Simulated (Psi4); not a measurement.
# UPBE/6-311+G(d,p) run of AlClOF (SMILES [O][Al]([F])[Cl])

What is the vertical doublet–quartet gap of AlClOF at UPBE/6-311+G**? 

The calculation is run with Psi4 1.11.

6 further runs of the same task are left out: 6 that didn't finish.

## (1) The system as given

AlClOF has 4 atoms, charge 0, and is taken as a doublet. SMILES: `[O][Al]([F])[Cl]`. Geometry: relaxed at PBE0-D4/def2-TZVP.

Bond lengths: O1–Al2 1.724 Å, Al2–F3 1.632 Å, Al2–Cl4 2.063 Å. Angles: O1–Al2–F3 118.6°, O1–Al2–Cl4 118.4°, F3–Al2–Cl4 122.9°.

## (2) A single-point energy at UPBE/6-311+G(d,p)

Contents of calc.in:

```
memory 1600 mb

molecule system {
  0 2
  O      0.993300     0.591700     1.294800
  Al     0.061900    -0.095200     0.016700
  F      0.278100    -1.671200    -0.348900
  Cl    -1.277700     1.114400    -0.982900
  units angstrom
  symmetry c1
}

set {
  basis                6-311+G**
  reference            uks
  puream               true
  e_convergence        1e-09
  d_convergence        1e-08
  scf_type             pk
  dft_radial_points    99
  dft_spherical_points 590
  maxiter              200
}

energy('pbe')
```

Run with:

```console
psi4 -n 1 calc.in calc.out
```

calc.out:

```text
[...]
  Running in c1 symmetry.
[...]
  Nuclear repulsion =  186.705653566765818
[...]
  Multiplicity = 2
[...]
  Nalpha       = 24
  Nbeta        = 23
[...]
    Number of basis functions: 104
[...]
   @UKS iter   1:  -876.58858300879399    1.60622e-01   1.19022e-02 DIIS/ADIIS
[...]
   @UKS iter  16:  -877.37150331500811   -1.93268e-12   3.56393e-09 DIIS
[...]
   @S^2 Observed:                7.528281128E-01
[...]
    Orbital Energies [Eh]
    ---------------------
    Alpha Occupied:
       1A   -100.716587     2A    -55.436510     3A    -24.253046
       4A    -18.817671     5A     -9.210695     6A     -7.033265
       7A     -7.028391     8A     -7.028074     9A     -4.000344
      10A     -2.606005    11A     -2.601733    12A     -2.600129
      13A     -1.084806    14A     -0.901213    15A     -0.778422
      16A     -0.444369    17A     -0.403492    18A     -0.387483
      19A     -0.386190    20A     -0.369649    21A     -0.349491
      22A     -0.332879    23A     -0.323022    24A     -0.313788
    Alpha Virtual:
      25A     -0.089787    26A     -0.051496    27A      0.010313
[...]
  @UKS Final Energy:  -877.37150331500811
   => Energetics <=
    Nuclear Repulsion Energy =            186.7056535667658181
    One-Electron Energy =               -1587.3576642449797873
    Two-Electron Energy =                 588.7905664956231249
    DFT Exchange-Correlation Energy =     -65.5100591324171972
    Empirical Dispersion Energy =           0.0000000000000000
    VV10 Nonlocal Energy =                  0.0000000000000000
    Total Energy =                       -877.3715033150081126
[...]
 Multipole Moments:
 ------------------------------------------------------------------------------------
     Multipole            Electronic (a.u.)      Nuclear  (a.u.)        Total (a.u.)
 ------------------------------------------------------------------------------------
 L = 1.  Multiply by 2.5417464519 to convert [e a0] to [Debye]
 Dipole X            :         -0.4585455            0.2281060           -0.2304395
 Dipole Y            :         -0.9934976            1.0524720            0.0589744
 Dipole Z            :         -0.8793314            0.6504613           -0.2288701
 Magnitude           :                                                    0.3300938
[...]
```

Run time: 24 s. Hardware: 1 thread of Intel Xeon Platinum 8488C (Sapphire Rapids), shared host; peak memory 0.68 GiB.

## (3) The quartet: energy and forces at UPBE/6-311+G(d,p)

Contents of alclfo.inp:

```
memory 1600 mb

molecule {
  0 4
  O      0.993300     0.591700     1.294800
  Al     0.061900    -0.095200     0.016700
  F      0.278100    -1.671200    -0.348900
  Cl    -1.277700     1.114400    -0.982900
  units angstrom
  symmetry c1
}

set globals {
  basis                6-311+G**
  reference            uks
  puream               true
  e_convergence        1e-09
  d_convergence        1e-08
  scf_type             pk
  dft_radial_points    99
  dft_spherical_points 590
  maxiter              200
}

result, w = gradient('pbe', return_wfn=True)
oeprop(w, 'MAYER_INDICES', 'WIBERG_LOWDIN_INDICES', 'QUADRUPOLE')
```

Run with:

```console
psi4 -n 1 alclfo.inp alclfo.out
```

alclfo.out, shortened:

```text
[...]
  Running in c1 symmetry.
[...]
  Nuclear repulsion =  186.705653566765818
[...]
  Multiplicity = 4
[...]
  Nalpha       = 25
  Nbeta        = 22
[...]
    Number of basis functions: 104
[...]
   @UKS iter   1:  -875.96786446602073    7.81340e-01   1.31414e-02 DIIS/ADIIS
[...]
   @UKS iter  24:  -877.15872977979939   -3.29692e-12   5.98115e-09 DIIS
[...]
   @S^2 Observed:                3.754799075E+00
[...]
  @UKS Final Energy:  -877.15872977979939
   => Energetics <=
    Nuclear Repulsion Energy =            186.7056535667658181
    One-Electron Energy =               -1586.1342525405984816
    Two-Electron Energy =                 587.6904608453940000
    DFT Exchange-Correlation Energy =     -65.4205916513605672
    Empirical Dispersion Energy =           0.0000000000000000
    VV10 Nonlocal Energy =                  0.0000000000000000
    Total Energy =                       -877.1587297797993870
[...]
  -Total Gradient:
     Atom            X                  Y                   Z
    ------   -----------------  -----------------  -----------------
       1       -0.040719724575    -0.035088414397    -0.057808035151
       2        0.013621510274     0.022476241069     0.023438489982
       3       -0.007685405662     0.048604564007     0.010164385411
       4        0.034750996170    -0.036017018873     0.024160177556
[...]
 Multipole Moments:
 ------------------------------------------------------------------------------------
     Multipole            Electronic (a.u.)      Nuclear  (a.u.)        Total (a.u.)
 ------------------------------------------------------------------------------------
 L = 1.  Multiply by 2.5417464519 to convert [e a0] to [Debye]
 Dipole X            :         -0.3880600            0.2281060           -0.1599540
 Dipole Y            :         -0.3774545            1.0524720            0.6750175
 Dipole Z            :         -0.5672996            0.6504613            0.0831617
 Magnitude           :                                                    0.6986772
 L = 2.  Multiply by 1.3450342976 to convert [e a0^2] to [Debye ang]
 Quadrupole XX       :       -148.7458005          121.6345814          -27.1112191
 Quadrupole XY       :         79.4953627          -78.9702763            0.5250864
[...]
```

Run time: 44 s. Hardware: 1 thread of Intel Xeon Platinum 8488C (Sapphire Rapids), shared host; peak memory 0.68 GiB.

## (4) Summary of results

Level: UPBE/6-311+G**.

| quantity | value |
| --- | --- |
| doublet: total energy | -877.37150 Eh |
| doublet: dipole moment | 0.84 D |
| doublet: HOMO energy (highest over α and β) | -8.00 eV |
| doublet: LUMO energy (lowest over α and β) | -7.04 eV |
| doublet: ⟨S²⟩ | 0.753 |
| quartet: total energy | -877.15873 Eh |
| quartet: dipole moment | 1.78 D |
| quartet: HOMO energy (highest over α and β) | -3.22 eV |
| quartet: ⟨S²⟩ | 3.755 |
| quartet: largest force on an atom | 4.059 eV/Å |
| vertical energy of the quartet above the doublet | 5.790 eV |

What this shows: At this shape the quartet lies 5.79 eV (559 kJ/mol) above the doublet.
